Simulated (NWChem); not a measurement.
C$_{2}$HF$_{3}$; SMILES FC=C(F)F

```xyz
6

F      0.0775    -1.8791     0.0000
C     -0.6283    -0.7549     0.0000
C     -0.0308     0.4329     0.0000
F      1.2619     0.6209     0.0000
F     -0.6969     1.5609     0.0000
H     -1.7135    -0.8582     0.0000
```
Atoms are numbered in this order, from 1.

Program: NWChem. STO-3G and 3-21G are far too small for this property and stand as cheap habits. Geometry: optimised at PBE0/def2-SVP. GIAO values for the isolated, static molecule; σ is the absolute isotropic shielding, δ = σ(reference) − σ with the isolated reference molecule computed at the same levels (13C: tetramethylsilane, 19F: trichlorofluoromethane, 1H: tetramethylsilane).

For level PBE0/pcSseg-1:

```yaml
"δ F1 (ppm)": -215.9
"δ C2 (ppm)": 124.2
"δ C3 (ppm)": 166.0
"δ F4 (ppm)": -96.9
"δ F5 (ppm)": -125.7
"δ H6 (ppm)": 6.56
```

What are these values for level Hartree-Fock/STO-3G?


| Item | Result |
|---|---|
| δ F1 (ppm) | -50.4 |
| δ C2 (ppm) | 108.6 |
| δ C3 (ppm) | 130.0 |
| δ F4 (ppm) | -17.3 |
| δ F5 (ppm) | -23.4 |
| δ H6 (ppm) | 5.18 |
